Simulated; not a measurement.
**BHLYP/aug-cc-pVDZ run of [BF4]− (tetrafluoroborate)**

What is the vertical ionisation energy of [BF4]− (tetrafluoroborate) at BHLYP/aug-cc-pVDZ? 

Program for the calculation: unnamed code.

### Step 1. The structure to begin with

The species is [BF4]− (5 atoms), meant as a singlet with charge -1. As SMILES, `F[B-](F)(F)F`. The shape is that of a PBE0-D4/def2-TZVPD optimisation.

Bond lengths: F1–B2 1.406 Å, B2–F3 1.406 Å, B2–F4 1.406 Å, B2–F5 1.406 Å. Angles: F1–B2–F3 109.5°, F1–B2–F4 109.5°, F1–B2–F5 109.5°, F3–B2–F4 109.5°, F3–B2–F5 109.5°, F4–B2–F5 109.5°.

### Step 2. The energy at BHLYP/aug-cc-pVDZ

job.yaml reads:

```yaml
basis:
  gaussian: {orbitals: aug-cc-pVDZ}
crystal:
  periodic: [false, false, false]
  atoms:
    - {symbol: F, position_ang: [-0.057100, -0.040200, 1.404000]}
    - {symbol: B, position_ang: [0.000000, 0.000000, 0.000100]}
    - {symbol: F, position_ang: [0.948900, -0.931000, -0.457200]}
    - {symbol: F, position_ang: [-1.262500, -0.319100, -0.529700]}
    - {symbol: F, position_ang: [0.370700, 1.290300, -0.417200]}
total_charge: -1
hamiltonian: {xc: {name: BHLYP}}
accuracy: high
output: {orbitals: {seedname: orbitals}}
```

Command:

```
dft run job.yaml --threads 1 --pin off --max-ram 3480MiB --events-out events.jsonl --progress --plain --runs-dir runs
```

Log:

```text
Warning: RAYON_NUM_THREADS=1 ignored (pool sized by the plan → 1); use --threads N
Functional definition: BHLYP
  name "BHLYP"
  parameter a = 0.5
  exchange = (1 - a)*b88_x + a*exact_x
  correlation = lyp_c
2347 factors; integrals over basis functions are off by at most 2.7e-9 eV
mean field evaluation 1: about -11548.3107 eV, gradient 2.3e1 eV
mean field evaluation 2: about -11548.6536 eV, gradient 2.0e1 eV
mean field evaluation 4: about -11549.2256 eV, gradient 5.3e-1 eV
mean field evaluation 8: about -11549.4504 eV, gradient 7.0e-3 eV
mean field evaluation 16: about -11549.4504 eV, gradient 9.0e-7 eV
mean field -11549.45041870 eV, -424.4344743887 hartree, gradient 1.3e-8 eV, S^2 0.000000; 0 other end points of the search recorded, 0 dependent functions left out
reference -11549.45044454 eV, -424.4344753383 hartree; 21, 21 occupied and 94, 94 virtual orbitals, 2347 factors
Total energy: -11549.45044454 eV, -424.4344753383 hartree
```

Run time: 4.5 s. Hardware: 1 thread of AMD EPYC 9R45 (Zen 5), shared host; peak memory 0.42 GiB.

### Step 3. Doublet neutral BF4

job.yaml reads:

```yaml
crystal:
  periodic: [false, false, false]
  atoms:
    - symbol: F
      position_ang: [-0.057100, -0.040200, 1.404000]
    - symbol: B
      position_ang: [0.000000, 0.000000, 0.000100]
    - symbol: F
      position_ang: [0.948900, -0.931000, -0.457200]
    - symbol: F
      position_ang: [-1.262500, -0.319100, -0.529700]
    - symbol: F
      position_ang: [0.370700, 1.290300, -0.417200]
basis:
  gaussian: {orbitals: aug-cc-pVDZ}
magnetization: {spin_polarized: true, initial_magnetization: 1}
hamiltonian: {xc: {name: BHLYP}}
accuracy: high
output: {orbitals: {seedname: orbitals}}
```

Command:

```
dft run job.yaml --threads 1 --pin off --max-ram 3480MiB --events-out events.jsonl --progress --plain --runs-dir runs
```

Log (excerpt; [...] marks lines left out):

```text
Warning: RAYON_NUM_THREADS=1 ignored (pool sized by the plan → 1); use --threads N
Functional definition: BHLYP
  name "BHLYP"
[...]
2347 factors; integrals over basis functions are off by at most 2.8e-9 eV
[...]
mean field -11541.26371137 eV, -424.1336184432 hartree, gradient 2.5e-8 eV, S^2 0.765667; 12 other end points of the search recorded, 0 dependent functions left out
reference -11541.26373841 eV, -424.1336194372 hartree; 21, 20 occupied and 94, 95 virtual orbitals, 2347 factors
Total energy: -11541.26373841 eV, -424.1336194372 hartree
```

It took 2.7 min on 1 thread of AMD EPYC 9R45 (Zen 5), shared host; peak memory 0.58 GiB.

### Step 4. Outcome

Level: BHLYP/aug-cc-pVDZ.

| quantity | value |
| --- | --- |
| singlet [BF4]−: total energy | -424.43448 Eh |
| singlet [BF4]−: HOMO energy | -6.88 eV |
| singlet [BF4]−: LUMO energy | 4.50 eV |
| singlet [BF4]−: HOMO–LUMO gap (to an unbound level, set by the basis) | 11.38 eV |
| doublet neutral BF4: total energy | -424.13362 Eh |
| doublet neutral BF4: HOMO energy (highest over α and β) | -13.67 eV |
| doublet neutral BF4: LUMO energy (lowest over α and β) | -9.56 eV |
| doublet neutral BF4: ⟨S²⟩ | 0.766 |
| vertical detachment energy (to the doublet neutral) | 8.187 eV |

The vertical ionisation energy comes to 8.19 eV (790 kJ/mol). The negative HOMO energy of the first species, 6.88 eV, lies 1.31 eV below that difference.
